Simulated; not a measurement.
# CH4BBrOSi: vertical spin-state energies, by script

Which spin state of CH4BBrOSi lies lowest at this geometry? A script is to give vertical spin-state energies; the system is CH4BBrOSi.

All numbers are computed with the Python package of the program. Level of theory: CAM-B3LYP/6-31G*.

### 1 The structure

Bond lengths: B1–Si2 1.913 Å, Si2–Br3 2.228 Å, Si2–C4 1.853 Å, C4–O5 1.264 Å, B1–H6 1.152 Å, B1–H7 1.231 Å, Si2–H8 1.424 Å, C4–H9 1.015 Å. Angles: B1–Si2–Br3 108.0°, B1–Si2–C4 108.9°, B1–Si2–H8 110.5°, Br3–Si2–C4 108.0°, Br3–Si2–H8 109.2°, C4–Si2–H8 112.2°, Si2–B1–H6 125.3°, Si2–B1–H7 118.9°, H6–B1–H7 115.8°, Si2–C4–O5 117.7°, Si2–C4–H9 120.2°, O5–C4–H9 121.6°.

The script holds or builds the structure itself.

### 2 Script

Input file spin.py:

```python
"""Vertical spin-state energies of CH4BBrOSi."""

import dft as az

params = {
    "basis_set": "6-31G*",
    "functional": "cam_b3lyp",
}


def main() -> None:
    geometry = (
        az.Crystal.molecule()
        .atom("B", (0.1527, 1.3001, 0.9036))
        .atom("Si", (-0.2195, -0.4975, 0.3653))
        .atom("Br", (1.2426, -1.8359, 1.3817))
        .atom("C", (0.0441, -0.6448, -1.4634))
        .atom("O", (-0.7577, -0.0315, -2.2233))
        .atom("H", (0.9808, 1.6174, 1.639))
        .atom("H", (-0.5464, 2.2108, 0.4599))
        .atom("H", (-1.5397, -0.8692, 0.7496))
        .atom("H", (0.7317, -1.2958, -1.8295))
    )

    setup = (
        geometry.calculation()
        .basis(gaussian=params["basis_set"])
        .functional(params["functional"])
    )
    found = {}
    for unpaired in [0, 2]:
        report = setup.spin("collinear", total=unpaired).run().report
        s = unpaired / 2
        found[unpaired] = report["free_energy_ev"]
        print(f"2S+1 = {unpaired + 1}: E = {found[unpaired]:.5f} eV, <S^2> = {abs(report['mean_field']['state']['spin_squared']):.3f} (pure state {s * (s + 1):.2f})")
    lowest = min(found, key=found.get)
    for unpaired, e in found.items():
        print(f"multiplicity {unpaired + 1}: {23.060548 * (e - found[lowest]):.1f} kcal/mol above the lowest")


if __name__ == "__main__":
    main()
```

### 3 The calls as engine input

The package turns the script's settings into the engine's input (first run):

```yaml
crystal:
  periodic: [false, false, false]
  atoms:
    - { symbol: B, position_ang: [0.1527, 1.3001, 0.9036] }
    - { symbol: Si, position_ang: [-0.2195, -0.4975, 0.3653] }
    - { symbol: Br, position_ang: [1.2426, -1.8359, 1.3817] }
    - { symbol: C, position_ang: [0.0441, -0.6448, -1.4634] }
    - { symbol: O, position_ang: [-0.7577, -0.0315, -2.2233] }
    - { symbol: H, position_ang: [0.9808, 1.6174, 1.639] }
    - { symbol: H, position_ang: [-0.5464, 2.2108, 0.4599] }
    - { symbol: H, position_ang: [-1.5397, -0.8692, 0.7496] }
    - { symbol: H, position_ang: [0.7317, -1.2958, -1.8295] }
basis:
  gaussian:
    orbitals: "6-31G*"
hamiltonian:
  xc: cam_b3lyp
magnetization:
  spin_polarized: true
  initial_magnetization: 0.0
```

### 4 The run

The run is started by

```console
python spin.py
```

Standard output:

```text
2S+1 = 1: E = -81741.30592 eV, <S^2> = 0.000 (pure state 0.00)
2S+1 = 3: E = -81739.09927 eV, <S^2> = 2.011 (pure state 2.00)
multiplicity 1: 0.0 kcal/mol above the lowest
multiplicity 3: 50.9 kcal/mol above the lowest
```

Wall time 18 s (1 thread of Arm Neoverse V2, shared host); peak memory 0.47 GiB.

### 5 Inputs of later runs

The engine's inputs for the other runs:

Run 2, against run 1:

```diff
@@ -20 +20 @@
-  initial_magnetization: 0.0
+  initial_magnetization: 2.0
```

### 6 The runs side by side

The 2 runs, in the order started:

| run | 2S+1 | energy from run 1 (eV) | <S²> | SCF cycles | CPU time (s) |
| --- | --- | --- | --- | --- | --- |
| 1 | 1 | 0.0000 | 0.00 | 20 | 8.1 |
| 2 | 3 | 2.2066 | 2.01 | 30 | 9.8 |

### 7 What came out

| quantity | value |
| --- | --- |
| runs compared | 2 |
| lowest | run 1 (2S+1 = 1) |
| next above it by | 2.207 eV |

What this shows: In order: multiplicity 1 (+0.00 eV) and multiplicity 3 (+2.21 eV), all at the one geometry. The geometry is a force-field or estimated start, not a minimum of this method, and the basis set is short of its limit. All parts are taken at fixed geometry, without zero-point energy.
